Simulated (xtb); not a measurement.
# One shape, several levels: triplet CHBrF2

Wanted: a comparison of 3 runs (GFN2-xTB, GFN0-xTB, GFN1-xTB) of triplet CHBrF2. 

The results are computed with xtb 6.7.1 later snapshot.

12 further runs of the same task are left out: 12 set aside as unsound or not needed.

### 1 The system as given

CHBrF2: 5 atoms, total charge 0, spin state triplet. As SMILES of the parent species, `FC(F)Br`. The coordinates come from a GFN2-xTB relaxation. That shape belongs to the parent species and isn't relaxed for this state.

Bond lengths: F1–C2 1.329 Å, C2–F3 1.329 Å, C2–Br4 1.951 Å, C2–H5 1.099 Å. Angles: F1–C2–F3 108.2°, F1–C2–Br4 109.4°, F3–C2–Br4 109.4°, F1–C2–H5 110.2°, F3–C2–H5 110.1°, Br4–C2–H5 109.4°.

### 2 Energy and forces at GFN2-xTB (run 1)

Contents of coord:

```
$coord
      0.325996653759     -1.179151307244      2.261284075250  f
      0.269890685119      0.043010166596      0.067028585640  c
      1.329724684854     -1.422604723880     -1.676697298597  f
     -3.230505707309      0.721497434382     -0.869444092679  br
      1.304893683577      1.837229532884      0.217828730386  h
$end
```

The run is started by

```
xtb coord --grad -u 2 --json > run.log 2> xtb.err
```

The log of the run:

```text
* xtb version 6.7.1
[...]
          :  # basis functions                  23          :
[...]
          :  # electrons                        26          :
[...]
          :  Hamiltonian                  GFN2-xTB          :
[...]
          :  net charge                          0          :
          :  unpaired electrons                  2          :
[...]
   *** convergence criteria satisfied after 20 iterations ***
[...]
         ::                     SUMMARY                     ::
         :::::::::::::::::::::::::::::::::::::::::::::::::::::
         :: total energy             -15.980571701181 Eh    ::
         :: gradient norm              0.161624991530 Eh/a0 ::
         :: HOMO-LUMO gap              6.040643656400 eV    ::
         ::.................................................::
         :: SCC energy               -16.024123377637 Eh    ::
         :: -> isotropic ES            0.022852001274 Eh    ::
         :: -> anisotropic ES          0.001881148675 Eh    ::
         :: -> anisotropic XC         -0.026787628758 Eh    ::
         :: -> dispersion             -0.002132256963 Eh    ::
         :: repulsion energy           0.043551676456 Eh    ::
         :: add. restraining           0.000000000000 Eh    ::
         :: total charge              -0.000000000000 e     ::
         :::::::::::::::::::::::::::::::::::::::::::::::::::::
[...]
        14        1.0000           -0.2752113              -7.4889 (HOMO)
        15                         -0.0532217              -1.4482 (LUMO)
[...]
     #   Z          covCN         q      C6AA      α(0)
     1   9          0.846    -0.193    11.161     3.947
     2   6          3.406     0.263    19.341     6.777
     3   9          0.847    -0.193    11.161     3.947
     4  35          1.035     0.047   183.697    21.853
     5   1          0.924     0.076     2.021     2.223
[...]
     #   Z sym  total        # sym  WBO       # sym  WBO       # sym  WBO
 ---------------------------------------------------------------------------
     1   9      1.097 --     2      0.977
     2   6      3.601 --     1      0.977     3      0.977     5      0.895
                             4      0.751
     3   9      1.097 --     2      0.977
     4  35      0.921 --     2      0.751
     5   1      0.956 --     2      0.895
 ---------------------------------------------------------------------------
[...]
molecular dipole:
                 x           y           z       tot (Debye)
 q only:       -0.302       0.688      -0.120
   full:        0.876       0.571       0.188       2.701
molecular quadrupole (traceless):
[...]
          | TOTAL ENERGY              -15.980571701181 Eh   |
          | GRADIENT NORM               0.161624991530 Eh/α |
          | HOMO-LUMO GAP               6.040643656400 eV   |
           -------------------------------------------------
[...]
```

Standard error:

```text
normal termination of xtb
```

It took 0.017 s on 1 thread of Arm Neoverse V2, shared host.

### 3 Energy and gradient at GFN0-xTB (run 2)

Contents of geom.xyz:

```xyz
5

F      0.172510    -0.623980     1.196620
C      0.142820     0.022760     0.035470
F      0.703660    -0.752810    -0.887270
Br    -1.709510     0.381800    -0.460090
H      0.690520     0.972220     0.115270
```

The run is started by

```
xtb geom.xyz --gfn 0 --grad --json --uhf 2 | tee run.log
```

The log of the run:

```text
* xtb version 6.7.1
[...]
          :  # basis functions                  24          :
[...]
          :  # electrons                        26          :
[...]
 Zeroth order Hamiltonian       ...        0 min,  0.000 sec ( 20.084%)
[...]
         ::                     SUMMARY                     ::
         :::::::::::::::::::::::::::::::::::::::::::::::::::::
         :: total energy             -13.873475238174 Eh    ::
         :: gradient norm              0.134854956385 Eh/a0 ::
         :: HOMO-LUMO gap              3.619351967643 eV    ::
         ::.................................................::
         :: H0 energy                -13.844961029376 Eh    ::
         :: repulsion energy           0.054594246407 Eh    ::
         :: electrostat energy        -0.059300220304 Eh    ::
         :: -> Gsolv                   0.000000000000 Eh    ::
         ::    -> Gsasa                0.000000000000 Eh    ::
         ::    -> Gshift               0.000000000000 Eh    ::
         :: dispersion energy         -0.000868534351 Eh    ::
         :: short-range corr.         -0.022939700550 Eh    ::
         :: add. restraining           0.000000000000 Eh    ::
         :: total charge              -0.000000000000 e     ::
         :::::::::::::::::::::::::::::::::::::::::::::::::::::
[...]
        14        1.0000           -0.2407293              -6.5506 (HOMO)
        15                         -0.1077206              -2.9312 (LUMO)
[...]
     #   Z          covCN         q      C6AA      α(0)
     1   9          0.846    -0.225    11.543     3.913
     2   6          3.406     0.614    16.015     6.182
     3   9          0.847    -0.225    11.543     3.913
     4  35          1.035    -0.191   185.882    21.997
     5   1          0.924     0.027     2.626     2.534
[...]
     #   Z sym  total        # sym  WBO       # sym  WBO       # sym  WBO
 ---------------------------------------------------------------------------
     1   9      1.108 --     2      0.926     4      0.106
     2   6      3.625 --     1      0.926     3      0.926     5      0.919
                             4      0.854
     3   9      1.108 --     2      0.926     4      0.106
     4  35      1.119 --     2      0.854     3      0.106     1      0.106
     5   1      1.028 --     2      0.919
 ---------------------------------------------------------------------------
[...]
          | TOTAL ENERGY              -13.873475238174 Eh   |
          | GRADIENT NORM               0.134854956385 Eh/α |
          | HOMO-LUMO GAP               3.619351967643 eV   |
           -------------------------------------------------
[...]
```

Standard error:

```text
normal termination of xtb
```

Wall time 0.017 s (1 thread of Arm Neoverse V2, shared host).

### 4 Energy and gradient at GFN1-xTB (run 3)

Contents of xtb.inp:

```
$chrg 0
$spin 2
$end
```

Contents of struc.tmol:

```
$coord
      0.325996653759     -1.179151307244      2.261284075250  f
      0.269890685119      0.043010166596      0.067028585640  c
      1.329724684854     -1.422604723880     -1.676697298597  f
     -3.230505707309      0.721497434382     -0.869444092679  br
      1.304893683577      1.837229532884      0.217828730386  h
$end
```

The run is started by

```
xtb --grad --gfn 1 --input xtb.inp -- struc.tmol > xtb.out
```

The log of the run:

```text
* xtb version 6.7.1
[...]
          :  # basis functions                  24          :
[...]
          :  # electrons                        26          :
[...]
          :  Hamiltonian                  GFN1-xTB          :
[...]
          :  net charge                          0          :
          :  unpaired electrons                  2          :
[...]
   *** convergence criteria satisfied after 16 iterations ***
[...]
         ::                     SUMMARY                     ::
         :::::::::::::::::::::::::::::::::::::::::::::::::::::
         :: total energy             -16.617065169192 Eh    ::
         :: gradient norm              0.120201245876 Eh/a0 ::
         :: HOMO-LUMO gap              3.494595041928 eV    ::
         ::.................................................::
         :: SCC energy               -16.658569591781 Eh    ::
         :: -> electrostatic           0.035169752841 Eh    ::
         :: repulsion energy           0.042530293021 Eh    ::
         :: dispersion energy         -0.001025870433 Eh    ::
         :: halogen bond corr.         0.000000000000 Eh    ::
         :: add. restraining           0.000000000000 Eh    ::
         :: total charge               0.000000000000 e     ::
         :::::::::::::::::::::::::::::::::::::::::::::::::::::
[...]
        14        1.0000           -0.2832748              -7.7083 (HOMO)
        15                         -0.1548508              -4.2137 (LUMO)
[...]
     #   Z sym  total        # sym  WBO       # sym  WBO       # sym  WBO
 ---------------------------------------------------------------------------
     1   9      1.077 --     2      0.944
     2   6      3.629 --     1      0.944     3      0.944     5      0.887
                             4      0.853
     3   9      1.077 --     2      0.944
     4  35      1.085 --     2      0.853
     5   1      1.018 --     2      0.887
 ---------------------------------------------------------------------------
[...]
          | TOTAL ENERGY              -16.617065169192 Eh   |
          | GRADIENT NORM               0.120201245876 Eh/α |
          | HOMO-LUMO GAP               3.494595041928 eV   |
           -------------------------------------------------
[...]
```

Standard error:

```text
normal termination of xtb
```

It took 0.017 s on 1 thread of Arm Neoverse V2, shared host.

### 5 All runs side by side

```tsv
run	level	energy (Eh)	dipole moment (D)	HOMO energy (eV)	LUMO energy (eV)	wall time
1	GFN2-xTB	-15.980572	2.70	-7.49	-1.45	0.017 s
2	GFN0-xTB	-13.873475	1.94	-6.55	-2.93	0.017 s
3	GFN1-xTB	-16.617065	2.16	-7.71	-4.21	0.017 s
```

### 6 Results

| quantity | value |
| --- | --- |
| run 3: total energy | -16.61707 Eh |
| run 3: dipole moment | 2.16 D |
| run 3: HOMO energy (partly filled) | -7.71 eV |
| run 3: LUMO energy | -4.21 eV |
| run 3: dispersion energy | -2.69 kJ/mol |
| run 3: largest force on an atom | 4.991 eV/Å |

In words: The dipole moment (its size) runs from 1.94 D (GFN0-xTB) to 2.70 D (GFN2-xTB). Force-field and semi-empirical energies have zeros of their own, so their totals don't compare. All runs together took 0.051 s, the longest 0.017 s.
